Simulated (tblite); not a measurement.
# C5H15NSi2: the cost of one run

Computed with tblite 0.8.0 and PySCF 2.14.0, with density-fitted response routines of our own, on a single molecule in the gas phase. Atoms are numbered from 0 throughout.

## Step 1: The starting structure

23 atoms, charge 0, multiplicity 1; geometry from: force field or distance geometry start.

Bonds of the start (Å): C0–C1 1.53, C1–C2 1.52, C1–N3 1.43, N3–Si4 1.78, Si4–C5 1.87, C5–C6 1.51, C6–Si7 1.87, Si7–N3 1.77, C0–H8 1.12, C0–H9 1.12, C0–H10 1.10, C1–H11 1.08, C2–H12 1.12, C2–H13 1.11, C2–H14 1.10, Si4–H15 1.45, Si4–H16 1.47, C5–H17 1.10, C5–H18 1.11, C6–H19 1.11, C6–H20 1.12, Si7–H21 1.46, Si7–H22 1.44.

## Step 2: Relaxing the molecule with GFN2-xTB

The job: settings as JSON, then the geometry in Å.

```
{"job": {"kind": "relax", "xc": "GFN2-xTB", "basis": "xTB"}, "charge": 0, "multiplicity": 1}
C     -2.274500    -1.044600     0.253100
C     -1.309300    -0.159600    -0.534300
C     -2.124600     1.078000    -0.854600
N     -0.202800     0.228100     0.281700
Si     0.763300    -1.119600     0.940900
C      2.509500    -0.763000     0.370000
C      2.562300     0.746900     0.459600
Si     1.025100     1.240600    -0.484400
H     -3.130800    -1.273800    -0.432600
H     -2.719700    -0.388800     1.044800
H     -1.803000    -1.952400     0.650400
H     -1.081500    -0.650800    -1.470200
H     -3.044500     0.707400    -1.378200
H     -2.497200     1.494900     0.106200
H     -1.566500     1.820800    -1.449700
H      0.302500    -2.435400     0.527700
H      0.766700    -1.004800     2.402900
H      2.689200    -1.078200    -0.669600
H      3.257100    -1.230500     1.036400
H      3.484500     1.176400     0.025400
H      2.421000     1.046300     1.533900
H      0.693200     2.633000    -0.201300
H      1.275300     0.956300    -1.875100
```

The run is started by

```console
$ OMP_NUM_THREADS=1 python probes_run.py task.json out
```

The driver reads the jobs from task.json and runs them one after another.

Q: Estimate the wall time and peak memory of this first job on 1 thread of Arm Neoverse V1, shared host.

About 2 s, with a peak of 0.18 GiB.
